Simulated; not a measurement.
# F started in the widest void in spinel MgIn2S4, 57 atoms, charge 0

How does the host give way around this defect, and what happens to the levels at the gap? The levels of theory are PBEsol, HSE06 and r²SCAN.

Method: density functional theory, PAW datasets, plane waves.

### 1 Starting point

57 atoms (8 Mg, 16 In, 32 S, 1 F); a = 10.759 Å, b = 10.759 Å, c = 10.759 Å, α = 90.00°, β = 90.00°, γ = 90.00°. All atoms were shaken off their sites by about 0.02 Å along each axis. Defect site 1: (0.500, 0.713, 0.287). Starting moments add up to 1 μB.

Steps to follow: (2) PBEsol relaxation at the single k point (¼, ¼, ¼), on 1 × NVIDIA GB300 Max-Q with 8 threads of Arm Neoverse-V2; (3) HSE06 single point at the single k point (¼, ¼, ¼), on 1 × NVIDIA GB300 Max-Q with 8 threads of Arm Neoverse-V2; (4) r²SCAN single point at the single k point (¼, ¼, ¼), on 1 × NVIDIA GB300 Max-Q with 8 threads of Arm Neoverse-V2.

### 2 Relaxing the atoms with PBEsol

Contents of in.yaml:

```yaml
crystal:
  lattice:
    - [10.758524, 0.000000, 0.000000]
    - [0.000000, 10.758524, 0.000000]
    - [0.000000, 0.000000, 10.758524]
  atoms:
    - { symbol: Mg, position: [0.875291, 0.372031, 0.375997] }
    - { symbol: Mg, position: [0.373243, 0.874885, 0.372035], spin: 0.143 }
    - { symbol: Mg, position: [0.377017, 0.372633, 0.876202] }
    - { symbol: Mg, position: [0.125783, 0.124793, 0.124200] }
    - { symbol: Mg, position: [0.875097, 0.875207, 0.879588] }
    - { symbol: Mg, position: [0.624592, 0.623513, 0.127130], spin: 0.143 }
    - { symbol: Mg, position: [0.629646, 0.125833, 0.626881] }
    - { symbol: Mg, position: [0.125303, 0.622655, 0.622920] }
    - { symbol: In, position: [0.497201, 0.003123, 0.998259] }
    - { symbol: In, position: [0.751581, 0.249155, 0.000973] }
    - { symbol: In, position: [0.748540, 0.002218, 0.248661] }
    - { symbol: In, position: [0.000957, 0.498080, 0.001922] }
    - { symbol: In, position: [0.248125, 0.747949, 0.999334] }
    - { symbol: In, position: [0.001891, 0.997575, 0.498703] }
    - { symbol: In, position: [0.497298, 0.500049, 0.500308] }
    - { symbol: In, position: [0.250944, 0.249112, 0.500512] }
    - { symbol: In, position: [0.251384, 0.500974, 0.245877] }
    - { symbol: In, position: [0.499168, 0.249627, 0.246735] }
    - { symbol: In, position: [0.751510, 0.747554, 0.497957] }
    - { symbol: In, position: [0.249625, 0.000886, 0.747623] }
    - { symbol: In, position: [0.751431, 0.502204, 0.752638] }
    - { symbol: In, position: [0.003220, 0.750336, 0.250866] }
    - { symbol: In, position: [0.001954, 0.249843, 0.747485] }
    - { symbol: In, position: [0.500241, 0.750397, 0.748105] }
    - { symbol: S, position: [0.506138, 0.005817, 0.242594] }
    - { symbol: S, position: [0.742126, 0.241830, 0.243014] }
    - { symbol: S, position: [0.508292, 0.244548, 0.009064] }
    - { symbol: S, position: [0.742785, 0.004827, 0.008482] }
    - { symbol: S, position: [0.008894, 0.506265, 0.242597] }
    - { symbol: S, position: [0.240573, 0.743127, 0.242272], spin: 0.143 }
    - { symbol: S, position: [0.004820, 0.740099, 0.005043] }
    - { symbol: S, position: [0.243181, 0.508166, 0.007062] }
    - { symbol: S, position: [0.009658, 0.006611, 0.741519] }
    - { symbol: S, position: [0.243033, 0.242032, 0.742735] }
    - { symbol: S, position: [0.004667, 0.244809, 0.507983] }
    - { symbol: S, position: [0.243221, 0.009652, 0.508102] }
    - { symbol: S, position: [0.254471, 0.255428, 0.258162] }
    - { symbol: S, position: [0.492723, 0.490983, 0.253371], spin: 0.143 }
    - { symbol: S, position: [0.493147, 0.260245, 0.490256] }
    - { symbol: S, position: [0.253558, 0.490999, 0.490512] }
    - { symbol: S, position: [0.509006, 0.507312, 0.741511] }
    - { symbol: S, position: [0.742834, 0.740251, 0.744158] }
    - { symbol: S, position: [0.508635, 0.745460, 0.507371], spin: 0.143 }
    - { symbol: S, position: [0.742137, 0.505370, 0.507897] }
    - { symbol: S, position: [0.758653, 0.754632, 0.258599], spin: 0.143 }
    - { symbol: S, position: [0.991887, 0.990831, 0.256642] }
    - { symbol: S, position: [0.989699, 0.755362, 0.488629] }
    - { symbol: S, position: [0.759048, 0.991934, 0.491076] }
    - { symbol: S, position: [0.757023, 0.256933, 0.755543] }
    - { symbol: S, position: [0.992330, 0.496068, 0.757729] }
    - { symbol: S, position: [0.993800, 0.255393, 0.993920] }
    - { symbol: S, position: [0.755204, 0.494126, 0.988863] }
    - { symbol: S, position: [0.255922, 0.756158, 0.759473] }
    - { symbol: S, position: [0.490274, 0.993766, 0.755924] }
    - { symbol: S, position: [0.494603, 0.755614, 0.993424] }
    - { symbol: S, position: [0.255500, 0.992079, 0.994368] }
    - { symbol: F, position: [0.500429, 0.712053, 0.288878], spin: 0.143 }
  symmetry: { detect: false }
kpoints:
  mp_grid: { grid: [1, 1, 1], shift: [0.25, 0.25, 0.25] }
hamiltonian:
  xc: pbesol
magnetization:
  spin_polarized: true
scf:
  occupations: { method: fermi_dirac, width: 0.01 }
relax:
  f_tol: 0.03
  max_steps: 80
  escape_saddle: false
  adjacent_minimum: "off"
output:
  forces: true
  eigenvalues: true
  populations: true
```

Command:

```console
$ dft run in.yaml --threads 8 --pin off --max-ram 118750MiB --runs-dir r --events-out ev --progress --plain --backend cuda --devices 0,
```

From the report of the run (the log itself wasn't saved):

```tsv
item	value
plane waves	24303
k points	1
bands	302
electrons	487
SCF iterations of the last step	2
free energy (eV)	-132866.5907
E at zero smearing (eV)	-132866.5813
Fermi energy (eV)	5.863
magnetisation (μB)	0.965
largest force (eV/Å)	0.020 on atom 21
```

It took 14 s on 1 × NVIDIA GB300 Max-Q with 8 threads of Arm Neoverse-V2, shared host; peak host memory 2.1 GiB.

The walk:

```tsv
accepted step	energy change (eV)	largest force component (eV/Å)	SCF cycles
1	0.000	0.937	16
2	-0.564	0.840	10
3	-1.012	0.614	9
4	-1.292	0.210	10
5	-1.335	0.100	13
6	-1.343	0.017	10
7	-1.343	0.017	2
```

Largest shifts, less the median shift:

```tsv
atom	shift (Å)	dx	dy	dz
F57	0.587	-0.008	0.410	-0.421
Mg6	0.400	-0.240	0.245	0.207
Mg2	0.397	0.254	-0.230	-0.199
S36	0.147	0.061	-0.103	-0.086
S52	0.139	-0.053	0.059	0.114
S55	0.134	-0.055	0.052	-0.111
S25	0.128	0.041	0.116	-0.035
S38	0.121	-0.036	-0.085	0.078
```

Neighbours of the placed atom F57, before and after:

```tsv
atom	before (Å)	after (Å)	own shift (Å)
Mg6	2.392	1.925	0.395
Mg2	2.396	1.925	0.402
S30	2.860	2.870	0.088
S25	3.200	2.871	0.120
S45	2.834	2.872	0.096
S55	3.214	2.873	0.126
S43	2.380	2.875	0.130
S38	2.410	2.877	0.129
```

Some levels are filled in part, so no gap can be read from this run.

### 3 HSE06 on the final geometry

Contents of in.yaml:

```yaml
crystal:
  lattice:
    - [10.758524, 0.000000, 0.000000]
    - [0.000000, 10.758524, 0.000000]
    - [0.000000, 0.000000, 10.758524]
  atoms:
    - { symbol: Mg, position: [0.875876, 0.373978, 0.378409] }
    - { symbol: Mg, position: [0.397176, 0.852635, 0.353899], spin: 0.143 }
    - { symbol: Mg, position: [0.372992, 0.374216, 0.875358] }
    - { symbol: Mg, position: [0.124112, 0.123965, 0.121980] }
    - { symbol: Mg, position: [0.875888, 0.877113, 0.875349] }
    - { symbol: Mg, position: [0.602594, 0.645437, 0.146762], spin: 0.143 }
    - { symbol: Mg, position: [0.627132, 0.123812, 0.625126] }
    - { symbol: Mg, position: [0.124008, 0.620681, 0.625378] }
    - { symbol: In, position: [0.499913, 0.001829, 0.997490] }
    - { symbol: In, position: [0.748147, 0.254999, 0.001685] }
    - { symbol: In, position: [0.752202, 0.001133, 0.250139] }
    - { symbol: In, position: [0.994126, 0.500449, 0.001640] }
    - { symbol: In, position: [0.247873, 0.748909, 0.998042] }
    - { symbol: In, position: [0.005714, 0.997694, 0.498974] }
    - { symbol: In, position: [0.499951, 0.495872, 0.503340] }
    - { symbol: In, position: [0.251649, 0.242850, 0.499002] }
    - { symbol: In, position: [0.247734, 0.496396, 0.250418] }
    - { symbol: In, position: [0.500140, 0.249089, 0.250300] }
    - { symbol: In, position: [0.752403, 0.748719, 0.502684] }
    - { symbol: In, position: [0.251666, 0.997590, 0.744113] }
    - { symbol: In, position: [0.748458, 0.500262, 0.756274] }
    - { symbol: In, position: [0.000066, 0.748941, 0.250345] }
    - { symbol: In, position: [0.000023, 0.248919, 0.750514] }
    - { symbol: In, position: [0.499989, 0.749087, 0.750165] }
    - { symbol: S, position: [0.510197, 0.015760, 0.239707] }
    - { symbol: S, position: [0.745123, 0.243768, 0.244206] }
    - { symbol: S, position: [0.506680, 0.243553, 0.005658] }
    - { symbol: S, position: [0.743340, 0.009591, 0.006932] }
    - { symbol: S, position: [0.005692, 0.504214, 0.243459] }
    - { symbol: S, position: [0.233534, 0.739240, 0.240753], spin: 0.143 }
    - { symbol: S, position: [0.005798, 0.742238, 0.005488] }
    - { symbol: S, position: [0.239368, 0.505664, 0.007092] }
    - { symbol: S, position: [0.009036, 0.006591, 0.741403] }
    - { symbol: S, position: [0.242684, 0.240570, 0.742129] }
    - { symbol: S, position: [0.008978, 0.240014, 0.508133] }
    - { symbol: S, position: [0.249223, 0.999277, 0.500509] }
    - { symbol: S, position: [0.254974, 0.253813, 0.256434] }
    - { symbol: S, position: [0.489676, 0.482279, 0.261052], spin: 0.143 }
    - { symbol: S, position: [0.493257, 0.254185, 0.494882] }
    - { symbol: S, position: [0.256500, 0.488062, 0.493824] }
    - { symbol: S, position: [0.506826, 0.504535, 0.744961] }
    - { symbol: S, position: [0.745072, 0.742865, 0.745297] }
    - { symbol: S, position: [0.510283, 0.738314, 0.516933], spin: 0.143 }
    - { symbol: S, position: [0.743467, 0.505452, 0.511110] }
    - { symbol: S, position: [0.766555, 0.758520, 0.259813], spin: 0.143 }
    - { symbol: S, position: [0.994354, 0.993712, 0.257048] }
    - { symbol: S, position: [0.994439, 0.755812, 0.495075] }
    - { symbol: S, position: [0.760505, 0.992016, 0.493470] }
    - { symbol: S, position: [0.757313, 0.257069, 0.758738] }
    - { symbol: S, position: [0.990951, 0.491215, 0.759368] }
    - { symbol: S, position: [0.990702, 0.257966, 0.992808] }
    - { symbol: S, position: [0.750557, 0.498758, 0.999864] }
    - { symbol: S, position: [0.254898, 0.755064, 0.755337] }
    - { symbol: S, position: [0.493183, 0.993635, 0.755630] }
    - { symbol: S, position: [0.489783, 0.759577, 0.983491] }
    - { symbol: S, position: [0.256550, 0.992212, 0.989550] }
    - { symbol: F, position: [0.499982, 0.749296, 0.250145], spin: 0.143 }
  symmetry: { detect: false }
kpoints:
  mp_grid: { grid: [1, 1, 1], shift: [0.25, 0.25, 0.25] }
hamiltonian:
  xc: hse06
magnetization:
  spin_polarized: true
scf:
  occupations: { method: fermi_dirac, width: 0.01 }
output:
  forces: true
  eigenvalues: true
  populations: true
  eigenstates: { kpoints: [[0.25, 0.25, 0.25]], e_range: [-6.0, 6.0], localisation: true }
```

Command:

```console
$ dft run in.yaml --threads 8 --pin off --max-ram 118750MiB --runs-dir r --events-out ev --progress --plain --backend cuda --devices 0,
```

The log of this run was not kept. Its report gave:

```tsv
item	value
plane waves	24303
k points	1
bands	302
electrons	487
SCF iterations	131
outer exchange loops	5
free energy (eV)	-134760.6820
E at zero smearing (eV)	-134760.6820
Fermi energy (eV)	5.437
magnetisation (μB)	1.000
largest force (eV/Å)	0.189 on atom 11
```

Run time: 2 min. Hardware: 1 × NVIDIA GB300 Max-Q with 8 threads of Arm Neoverse-V2, shared host; peak host memory 4.2 GiB.

The program warns that the k points sampled are too few to trust the gap.

Spacing of the frontier levels at the single k point (¼, ¼, ¼): 0.19 eV (5.342 to 5.531 eV).

Frontier states and how far they spread:

```tsv
level (eV)	spin	filling	atoms sharing it	main element	its share	largest atom
-0.07	down	1.00	24.6	S	0.91	–
-0.07	up	1.00	27.6	S	0.91	–
-0.05	up	1.00	21.6	S	0.91	–
-0.05	up	1.00	15.3	S	0.91	S49 (0.13)
-0.04	down	1.00	27.1	S	0.91	–
-0.03	down	1.00	16.6	S	0.91	S49 (0.13)
0.00	down	1.00	26.8	S	0.91	–
0.19	down	0.00	17.5	S	0.90	S30 (0.12)
```

The largest force by HSE06 is 0.19 eV/Å, on In11: the geometry is not this level's minimum.

Where the spin sits (Löwdin, μB): S30 +0.16, S45 +0.16, S43 +0.07, S55 +0.07, S25 +0.07, S38 +0.07.

### 4 Single point with r²SCAN

in.yaml, as its differences from that of step 3:

```diff
@@ -67,3 +67,3 @@
 hamiltonian:
-  xc: hse06
+  xc: r2scan
 magnetization:
```

Command:

```console
$ dft run in.yaml --threads 8 --pin off --max-ram 118750MiB --runs-dir r --events-out ev --progress --plain --backend cuda --devices 0,
```

From the report of the run (the log itself wasn't saved):

```tsv
item	value
plane waves	31463
k points	1
bands	302
electrons	487
SCF iterations	26
free energy (eV)	-135053.6859
E at zero smearing (eV)	-135053.6775
Fermi energy (eV)	5.694
magnetisation (μB)	0.996
largest force (eV/Å)	0.138 on atom 56
```

Wall time 13 s (1 × NVIDIA GB300 Max-Q with 8 threads of Arm Neoverse-V2, shared host); peak host memory 3.6 GiB.

There is no gap here: levels at the Fermi energy are partly filled.

On these atoms r²SCAN leaves forces up to 0.14 eV/Å (on S56), as they were relaxed at another level of theory (and may have been on other k points).

### 5 What came out

| level | time | top filled to lowest empty (eV) | moment (μB) |
| --- | --- | --- | --- |
| PBEsol, relaxation | 14 s (GPU) | none | 0.97 |
| HSE06 | 2 min (GPU) | 0.19 | 1.00 |
| r²SCAN | 13 s (GPU) | none | 1.00 |

```
            quantity                             value
          relaxation  7 recorded steps, 1.34 eV gained
       largest shift                      0.59 Å (F57)
largest local moment                     +0.16 μB on S
```

**In words.** The relaxation lowers the energy by 1.34 eV; the largest shift is 0.59 Å (F57). The price of HSE06 is about 9.4 times the time of r²SCAN here. PBEsol and r²SCAN leave levels partly filled (a spacing under the smearing width does that too), while HSE06 opens a spacing of 0.19 eV.
